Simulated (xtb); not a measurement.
# C2H6FInO (SMILES C[O][InH][CH2]F): GFN2-xTB

We compute a structure relaxation of C2H6FInO. 

The calculation is run with xtb 6.7.1.

1 further run of the same task is left out (set aside as unsound or not needed).

### Step 1. The system as given

C2H6FInO: 11 atoms, total charge 0, spin state singlet. SMILES: `C[O][InH][CH2]F`. All atoms were displaced at random from a relaxed shape. The run starts from this shape.

Bond lengths: C1–O2 1.386 Å, O2–In3 1.923 Å, In3–C4 2.401 Å, C4–F5 1.397 Å, C1–H6 1.090 Å, C1–H7 1.156 Å, C1–H8 1.169 Å, In3–H9 1.700 Å, C4–H10 1.097 Å, C4–H11 1.203 Å. Some angles: C1–O2–In3 132.3°, O2–In3–C4 120.5°, In3–C4–F5 98.5°, O2–C1–H6 112.8°, O2–C1–H7 101.6°, O2–C1–H8 117.2°, O2–In3–H9 105.7°, C4–In3–H9 133.6°, In3–C4–H10 102.9°, In3–C4–H11 108.7°.

### Step 2. A geometry optimisation at GFN2-xTB

The input, xcontrol:

```
$opt
   hessian=lindh
$end
```

The input, geom.xyz:

```xyz
11
start
C     -0.458930     1.243670     1.564820
O      0.019790    -0.056870     1.604870
In     0.389980    -1.343810     0.224880
C      0.405740    -0.683050    -2.083150
F     -0.381300     0.465970    -1.975270
H     -0.295740     1.724010     0.599610
H      0.214830     1.762550     2.347420
H     -1.526640     1.434340     2.001980
H      0.498380    -2.845660     1.014290
H      1.465390    -0.467740    -2.269210
H     -0.217970    -1.491700    -2.719660
```

The run is started by

```
xtb geom.xyz --input xcontrol --gfn 2 -o tight > geom.out
```

Standard output:

```text
* xtb version 6.7.1
   ID    Z sym.   atoms
    1    6 C      1, 4
    2    8 O      2
    3   49 In     3
    4    9 F      5
    5    1 H      6-11

           -------------------------------------------------
          |                Calculation Setup                |
           -------------------------------------------------

          program call               : xtb geom.xyz --input xcontrol --gfn 2 -o tight
          coordinate file            : geom.xyz
          omp threads                :                     1

           -------------------------------------------------
          |                 G F N 2 - x T B                 |
           -------------------------------------------------

      * Hamiltonian:
        H0-scaling (s, p, d)           1.850000    2.230000    2.230000
        zeta-weighting                 0.500000
      * Dispersion:
        s8                             2.700000
        a1                             0.520000
        a2                             5.000000
        s9                             5.000000
      * Repulsion:
        kExp                           1.500000    1.000000
        rExp                           1.000000
      * Coulomb:
        alpha                          2.000000
        third order                    shell-resolved
        anisotropic                    true
        a3                             3.000000
        a5                             4.000000
        cn-shift                       1.200000
        cn-exp                         4.000000
        max-rad                        5.000000

          ...................................................
          :                      SETUP                      :
          :.................................................:
          :  # basis functions                  32          :
          :  # atomic orbitals                  31          :
          :  # shells                           17          :
          :  # electrons                        30          :
          :  max. iterations                   250          :
          :  Hamiltonian                  GFN2-xTB          :
          :  restarted?                      false          :
          :  GBSA solvation                  false          :
          :  PC potential                    false          :
          :  electronic temp.          300.0000000     K    :
          :  accuracy                    1.0000000          :
          :  -> integral cutoff          0.2500000E+02      :
          :  -> integral neglect         0.1000000E-07      :
          :  -> SCF convergence          0.1000000E-05 Eh   :
          :  -> wf. convergence          0.1000000E-03 e    :
          :  Broyden damping             0.4000000          :
          :  net charge                          0          :
          :  unpaired electrons                  0          :
          ...................................................

 iter      E             dE          RMSdq      gap      omega  full diag
   1    -17.0835183 -0.170835E+02  0.161E+01    3.12       0.0  T
   2    -17.1549928 -0.714745E-01  0.903E+00    2.53       1.0  T
   3    -17.3116883 -0.156696E+00  0.959E+00    2.89       1.0  T
[... 9 lines of this table left out ...]
  13    -17.3735055  0.736406E-10  0.291E-04    2.85     103.7  T

   *** convergence criteria satisfied after 13 iterations ***

         #    Occupation            Energy/Eh            Energy/eV
      -------------------------------------------------------------
         1        2.0000           -0.8229237             -22.3929
       ...           ...                  ...                  ...
         9        2.0000           -0.5095613             -13.8659
        10        2.0000           -0.5051516             -13.7459
        11        2.0000           -0.4868996             -13.2492
[... 8 lines of this table left out ...]
        20                         -0.0370688              -1.0087
       ...                                ...                  ...
        31                          0.7039551              19.1556
      -------------------------------------------------------------
                  HL-Gap            0.1045834 Eh            2.8459 eV
             Fermi-level           -0.3373692 Eh           -9.1803 eV

 SCC (total)                   0 d,  0 h,  0 min,  0.016 sec
 SCC setup                      ...        0 min,  0.000 sec (  1.011%)
 Dispersion                     ...        0 min,  0.000 sec (  0.747%)
 classical contributions        ...        0 min,  0.000 sec (  0.278%)
 integral evaluation            ...        0 min,  0.002 sec ( 14.857%)
 iterations                     ...        0 min,  0.009 sec ( 52.285%)
 molecular gradient             ...        0 min,  0.005 sec ( 29.401%)
 printout                       ...        0 min,  0.000 sec (  1.246%)

[... 3 lines left out ...]
         :: total energy             -17.291082164702 Eh    ::
[... 39 lines left out ...]
          :   energy convergence         0.1000000E-05 Eh   :
          :   grad. convergence          0.8000000E-03 Eh/α :
[... 26 lines left out ...]
 * total energy  :   -17.2910822 Eh     change       -0.3385949E-09 Eh
[... 16 lines left out ...]
 * total energy  :   -17.3106128 Eh     change       -0.1953065E-01 Eh
[... 16 lines left out ...]
 * total energy  :   -17.3131145 Eh     change       -0.2501727E-02 Eh
[... 18 lines left out ...]
 * total energy  :   -17.3135602 Eh     change       -0.4457084E-03 Eh
[... 16 lines left out ...]
 * total energy  :   -17.3136648 Eh     change       -0.1045018E-03 Eh
[... 16 lines left out ...]
 * total energy  :   -17.3137306 Eh     change       -0.6583217E-04 Eh
[... 18 lines left out ...]
 * total energy  :   -17.3137377 Eh     change       -0.7111673E-05 Eh
[... 16 lines left out ...]
 * total energy  :   -17.3137472 Eh     change       -0.9506789E-05 Eh
[... 18 lines left out ...]
 * total energy  :   -17.3137515 Eh     change       -0.4260003E-05 Eh
[... 18 lines left out ...]
 * total energy  :   -17.3137569 Eh     change       -0.5396112E-05 Eh
[... 17 lines left out ...]
 * total energy  :   -17.3137610 Eh     change       -0.4110233E-05 Eh
[... 17 lines left out ...]
 * total energy  :   -17.3137660 Eh     change       -0.5070710E-05 Eh
[... 18 lines left out ...]
 * total energy  :   -17.3137749 Eh     change       -0.8851619E-05 Eh
[... 18 lines left out ...]
 * total energy  :   -17.3137831 Eh     change       -0.8187989E-05 Eh
[... 17 lines left out ...]
 * total energy  :   -17.3137881 Eh     change       -0.5044146E-05 Eh
[... 18 lines left out ...]
 * total energy  :   -17.3137921 Eh     change       -0.3937063E-05 Eh
[... 18 lines left out ...]
 * total energy  :   -17.3137926 Eh     change       -0.5142150E-06 Eh
[... 18 lines left out ...]
 * total energy  :   -17.3137948 Eh     change       -0.2195573E-05 Eh
[... 18 lines left out ...]
 * total energy  :   -17.3137972 Eh     change       -0.2445075E-05 Eh
[... 15 lines left out ...]
 * total energy  :   -17.3137977 Eh     change       -0.5332136E-06 Eh
[... 4 lines left out ...]
   *** GEOMETRY OPTIMIZATION CONVERGED AFTER 20 ITERATIONS ***
[... 2 lines left out ...]
 total energy gain   :        -0.0227156 Eh      -14.2542 kcal/mol
[... 15 lines left out ...]
 final structure:
[... 35 lines left out ...]
          |                Final Singlepoint                |
[... 18 lines left out ...]
          :  -> SCF convergence          0.1000000E-05 Eh   :
          :  -> wf. convergence          0.1000000E-03 e    :
[... 10 lines left out ...]
   *** convergence criteria satisfied after 3 iterations ***
[... 16 lines left out ...]
 SCC (total)                   0 d,  0 h,  0 min,  0.009 sec
 SCC setup                      ...        0 min,  0.000 sec (  1.215%)
 Dispersion                     ...        0 min,  0.000 sec (  0.788%)
 classical contributions        ...        0 min,  0.000 sec (  0.245%)
 integral evaluation            ...        0 min,  0.002 sec ( 21.084%)
 iterations                     ...        0 min,  0.002 sec ( 25.267%)
 molecular gradient             ...        0 min,  0.004 sec ( 49.105%)
 printout                       ...        0 min,  0.000 sec (  2.110%)

         :::::::::::::::::::::::::::::::::::::::::::::::::::::
         ::                     SUMMARY                     ::
         :::::::::::::::::::::::::::::::::::::::::::::::::::::
         :: total energy             -17.313797748439 Eh    ::
         :: gradient norm              0.000288303934 Eh/a0 ::
         :: HOMO-LUMO gap              3.134573941444 eV    ::
         ::.................................................::
         :: SCC energy               -17.418673610307 Eh    ::
         :: -> isotropic ES            0.048213124378 Eh    ::
         :: -> anisotropic ES          0.002575664311 Eh    ::
         :: -> anisotropic XC         -0.000848345860 Eh    ::
         :: -> dispersion             -0.005037224203 Eh    ::
         :: repulsion energy           0.104875861868 Eh    ::
         :: add. restraining           0.000000000000 Eh    ::
         :: total charge               0.000000000000 e     ::
         :::::::::::::::::::::::::::::::::::::::::::::::::::::

           -------------------------------------------------
          |                Property Printout                |
           -------------------------------------------------

    * Orbital Energies and Occupations

         #    Occupation            Energy/Eh            Energy/eV
      -------------------------------------------------------------
         1        2.0000           -0.8264718             -22.4894
       ...           ...                  ...                  ...
         3        2.0000           -0.6201382             -16.8748
         4        2.0000           -0.6010488             -16.3554
         5        2.0000           -0.5618575             -15.2889
[... 20 lines of this table left out ...]
        26                          0.2067406               5.6257
       ...                                ...                  ...
        31                          0.7011120              19.0782
      -------------------------------------------------------------
                  HL-Gap            0.1151935 Eh            3.1346 eV
             Fermi-level           -0.3386512 Eh           -9.2152 eV

     #   Z          covCN         q      C6AA      α(0)
     1   6 C        3.675     0.057    19.847     6.383
     2   8 O        1.601    -0.407    21.024     6.188
     3  49 In       2.576     0.264   273.116    31.351
[... 7 lines of this table left out ...]
    11   1 H        0.924     0.076     2.021     2.223

 Mol. C6AA /au·bohr⁶  :       1813.624992
 Mol. C8AA /au·bohr⁸  :      99048.265560
 Mol. α(0) /au        :         69.623865

Wiberg/Mayer (AO) data.
largest (>0.10) Wiberg bond orders for each atom

 ---------------------------------------------------------------------------
     #   Z sym  total        # sym  WBO       # sym  WBO       # sym  WBO
 ---------------------------------------------------------------------------
     1   6 C    3.963 --     2 O    0.999     7 H    0.974     8 H    0.973
                             6 H    0.960
     2   8 O    2.226 --     1 C    0.999     3 In   0.978     4 C    0.118
     3  49 In   2.634 --     2 O    0.978     4 C    0.679     9 H    0.667
                             5 F    0.157
     4   6 C    3.832 --    11 H    0.946    10 H    0.944     5 F    0.929
                             3 In   0.679     9 H    0.205     2 O    0.118
     5   9 F    1.136 --     4 C    0.929     3 In   0.157
[... 5 lines of this table left out ...]
    11   1 H    0.994 --     4 C    0.946
 ---------------------------------------------------------------------------

Topologies differ in total number of bonds
Writing topology from bond orders to xtbtopo.mol

molecular dipole:
                 x           y           z       tot (Debye)
 q only:        0.322      -0.568      -0.722
   full:        0.347      -0.539      -0.918       2.847
molecular quadrupole (traceless):
                xx          xy          yy          xz          yz          zz
 q only:       -0.148      -1.501       3.269      -1.846       5.864      -3.121
  q+dip:        0.636      -0.368       1.208      -1.985       6.163      -1.844
   full:        3.453       0.147       0.882      -1.894       7.950      -4.334

           -------------------------------------------------
          |                Geometry Summary                 |
           -------------------------------------------------

      molecular mass/u    :      179.8850110
   center of mass at/Å    :        0.1840287      -0.7849072       0.0344728
  moments of inertia/u·Å² :        0.1686274E+03   0.2284715E+03   0.3900924E+03
rotational constants/cm⁻¹ :        0.9996970E-01   0.7378439E-01   0.4321446E-01

 * 9 selected distances

     #   Z          #   Z                                           value/Å
     1   6 C        2   8 O                                       1.4049640
     2   8 O        3  49 In                                      1.9606094 (max)
     4   6 C        5   9 F                                       1.3818551
     1   6 C        6   1 H                                       1.0964778
     1   6 C        7   1 H                                       1.0952642
     1   6 C        8   1 H                                       1.0951507
     3  49 In       9   1 H                                       1.7184557
     4   6 C       10   1 H                                       1.0918139
     4   6 C       11   1 H                                       1.0910470 (min)

 * 5 distinct bonds (by element types)

   Z      Z             #   av. dist./Å        max./Å        min./Å
   1 H    6 C           5     1.0939507     1.0964778     1.0910470
   6 C    8 O           1     1.4049640     1.4049640     1.4049640
   6 C    9 F           1     1.3818551     1.3818551     1.3818551
   1 H   49 In          1     1.7184557     1.7184557     1.7184557
   8 O   49 In          1     1.9606094     1.9606094     1.9606094

optimized geometry written to: xtbopt.xyz

           -------------------------------------------------
          | TOTAL ENERGY              -17.313797748439 Eh   |
          | GRADIENT NORM               0.000288303934 Eh/α |
          | HOMO-LUMO GAP               3.134573941444 eV   |
           -------------------------------------------------

------------------------------------------------------------------------
------------------------------------------------------------------------
 total:
 * wall-time:     0 d,  0 h,  0 min,  0.302 sec
 *  cpu-time:     0 d,  0 h,  0 min,  0.283 sec
 * ratio c/w:     0.935 speedup
 SCF:
 * wall-time:     0 d,  0 h,  0 min,  0.016 sec
 *  cpu-time:     0 d,  0 h,  0 min,  0.016 sec
 * ratio c/w:     0.993 speedup
 ANC optimizer:
 * wall-time:     0 d,  0 h,  0 min,  0.254 sec
 *  cpu-time:     0 d,  0 h,  0 min,  0.244 sec
 * ratio c/w:     0.961 speedup
```

Standard error:

```text
normal termination of xtb
```

Run time: 0.42 s. Hardware: 1 thread of Intel Xeon at 2.50GHz (Skylake/Cascade Lake), shared host.

The path in brief:

| step | energy from the first frame kept (eV) |
| --- | --- |
| 0 | 0.0000 |
| 1 | -0.5315 |
| 2 | -0.5995 |
| 3 | -0.6117 |
| 4 | -0.6145 |
| 5 | -0.6163 |
| 6 | -0.6165 |
| 7 | -0.6167 |
| 8 | -0.6169 |
| 9 | -0.6170 |
| 10 | -0.6171 |
| 11 | -0.6173 |
| 12 | -0.6175 |
| 13 | -0.6177 |
| 14 | -0.6179 |
| 15 | -0.6180 |
| 16 | -0.6180 |
| 17 | -0.6180 |
| 18 | -0.6181 |
| 19 | -0.6181 |

After the run. Bond lengths: C1–O2 1.405 Å, O2–In3 1.961 Å, In3–C4 2.286 Å, C4–F5 1.382 Å, C1–H6 1.096 Å, C1–H7 1.095 Å, C1–H8 1.095 Å, In3–H9 1.718 Å, C4–H10 1.092 Å, C4–H11 1.091 Å. Some angles: C1–O2–In3 133.5°, O2–In3–C4 121.1°, In3–C4–F5 103.8°, O2–C1–H6 112.7°, O2–C1–H7 109.4°, O2–C1–H8 109.1°, O2–In3–H9 104.1°, C4–In3–H9 134.8°, In3–C4–H10 113.1°, In3–C4–H11 113.0°.

### Step 3. Results

At GFN2-xTB:

```
                      quantity          value
       total energy at the end   -17.31380 Eh
                 dipole moment         2.85 D
                   HOMO energy      -10.78 eV
                   LUMO energy       -7.65 eV
                 HOMO–LUMO gap        3.13 eV
             dispersion energy  -13.23 kJ/mol
mean polarisability (D4 model)     69.6 bohr³
```

In words: At the final geometry: Bond lengths: C1–O2 1.405 Å, O2–In3 1.961 Å, In3–C4 2.286 Å, C4–F5 1.382 Å, C1–H6 1.096 Å, C1–H7 1.095 Å, C1–H8 1.095 Å, In3–H9 1.718 Å, C4–H10 1.092 Å, C4–H11 1.091 Å. Some angles: C1–O2–In3 133.5°, O2–In3–C4 121.1°, In3–C4–F5 103.8°, O2–C1–H6 112.7°, O2–C1–H7 109.4°, O2–C1–H8 109.1°, O2–In3–H9 104.1°, C4–In3–H9 134.8°, In3–C4–H10 113.1°, In3–C4–H11 113.0°. The optimisation took 20 steps and changed the energy by -0.618 eV. Mulliken charges run from -0.41 on O2 to +0.26 on In3.
